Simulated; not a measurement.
# C2H8AsGa: vertical spin-state energies from a Python script

Which spin state of C2H8AsGa lies lowest at this geometry? Aim: vertical spin-state energies, for C2H8AsGa, run from a script.

All numbers are computed with the Python package of the program. Level of theory: r2SCAN0/def2-TZVP.

### 1 The structure

Bond lengths: C1–C2 1.332 Å, C2–Ga3 1.979 Å, Ga3–As4 2.450 Å, C1–H5 1.085 Å, C1–H6 1.085 Å, C2–H7 1.085 Å, Ga3–H8 1.610 Å, Ga3–H9 1.610 Å, As4–H10 1.564 Å, As4–H11 1.564 Å, As4–H12 1.564 Å. Angles (14 of 18 angles, heavy atoms first): C1–C2–Ga3 121.1°, C2–Ga3–As4 109.2°, C1–C2–H7 120.1°, Ga3–C2–H7 118.8°, C2–C1–H5 120.8°, C2–C1–H6 120.1°, C2–Ga3–H8 109.4°, C2–Ga3–H9 109.4°, As4–Ga3–H8 109.5°, As4–Ga3–H9 109.5°, Ga3–As4–H10 108.9°, Ga3–As4–H11 108.9°, Ga3–As4–H12 108.7°, H5–C1–H6 119.2°.

No structure file is read: the coordinates are typed or built in the script.

### 2 Script

Input file c2h8asga.py:

```python
# -*- coding: utf-8 -*-
"""Vertical spin-state energies of C2H8AsGa."""

import dft as az
from ase import Atoms

atoms = Atoms(["C", "C", "Ga", "As", "H", "H", "H", "H", "H", "H", "H", "H"], positions=[
    [-2.3894, 0.8848, 0.2192],
    [-1.0633, 0.8134, 0.3216],
    [-0.0644, -0.7351, -0.3993],
    [2.3285, -0.42, 0.0225],
    [-2.9524, 0.0924, -0.2636],
    [-2.9203, 1.7418, 0.6205],
    [-0.5115, 1.6121, 0.8066],
    [-0.3217, -0.8473, -1.9848],
    [-0.5667, -2.0815, 0.3267],
    [2.8461, -1.6012, 0.9068],
    [3.0849, -0.3983, -1.3458],
    [2.53, 0.9389, 0.7695],
])
molecule = az.Crystal.molecule_from_ase(atoms)

calc = (
    molecule.calculation()
    .basis(gaussian="def2-TZVP")
    .functional("r2scan0")
)
found = {}
for unpaired in [0, 2]:
    data = calc.spin("collinear", total=unpaired).run(threads=1).report
    s = unpaired / 2
    found[unpaired] = data["free_energy_ev"]
    print(f"2S+1 = {unpaired + 1}: E = {found[unpaired]:.5f} eV, <S^2> = {abs(data['mean_field']['state']['spin_squared']):.3f} (pure state {s * (s + 1):.2f})")
lowest = min(found, key=found.get)
for unpaired, e in found.items():
    print(f"multiplicity {unpaired + 1}: {23.060548 * (e - found[lowest]):.1f} kcal/mol above the lowest")
```

### 3 The calls as engine input

The engine receives this input (first run):

```yaml
crystal:
  periodic: [false, false, false]
  atoms:
    - { symbol: C, position_ang: [-2.3894, 0.8848, 0.2192] }
    - { symbol: C, position_ang: [-1.0633, 0.8134, 0.3216] }
    - { symbol: Ga, position_ang: [-0.0644, -0.7351, -0.3993] }
    - { symbol: As, position_ang: [2.3285, -0.42, 0.0225] }
    - { symbol: H, position_ang: [-2.9524, 0.0924, -0.2636] }
    - { symbol: H, position_ang: [-2.9203, 1.7418, 0.6205] }
    - { symbol: H, position_ang: [-0.5115, 1.6121, 0.8066] }
    - { symbol: H, position_ang: [-0.3217, -0.8473, -1.9848] }
    - { symbol: H, position_ang: [-0.5667, -2.0815, 0.3267] }
    - { symbol: H, position_ang: [2.8461, -1.6012, 0.9068] }
    - { symbol: H, position_ang: [3.0849, -0.3983, -1.3458] }
    - { symbol: H, position_ang: [2.53, 0.9389, 0.7695] }
basis:
  gaussian:
    orbitals: def2-TZVP
hamiltonian:
  xc: r2scan0
magnetization:
  spin_polarized: true
  initial_magnetization: 0.0
```

### 4 The run

The run is started by

```console
$ python c2h8asga.py
```

Output:

```text
2S+1 = 1: E = -115419.00215 eV, <S^2> = 0.000 (pure state 0.00)
2S+1 = 3: E = -115415.19911 eV, <S^2> = 2.014 (pure state 2.00)
multiplicity 1: 0.0 kcal/mol above the lowest
multiplicity 3: 87.7 kcal/mol above the lowest
```

Run time: 2.2 min. Hardware: 1 thread of Arm Neoverse V1, shared host; peak memory 0.93 GiB.

### 5 Inputs of later runs

The engine's inputs for the other runs:

Run 2, against run 1:

```diff
@@ -23 +23 @@
-  initial_magnetization: 0.0
+  initial_magnetization: 2.0
```

Lines on the test bed's own set-up are left out of the output.

A comment line of the script is reworded here; the code is as run.

### 6 What each run gave

One row for each of the 2 runs:

```tsv
run	2S+1	energy from run 1 (eV)	<S²>	SCF cycles	CPU time (s)
1	1	0.0000	0.00	23	53
2	3	3.8030	2.01	38	80
```

### 7 What came out

| quantity | value |
| --- | --- |
| runs compared | 2 |
| lowest | run 1 (2S+1 = 1) |
| next above it by | 3.803 eV |

**Reading.** In order: multiplicity 1 (+0.00 eV) and multiplicity 3 (+3.80 eV), all at the one geometry. The geometry is a force-field or estimated start, not a minimum of this method, and the basis set is short of its limit. All parts are taken at fixed geometry, without zero-point energy.
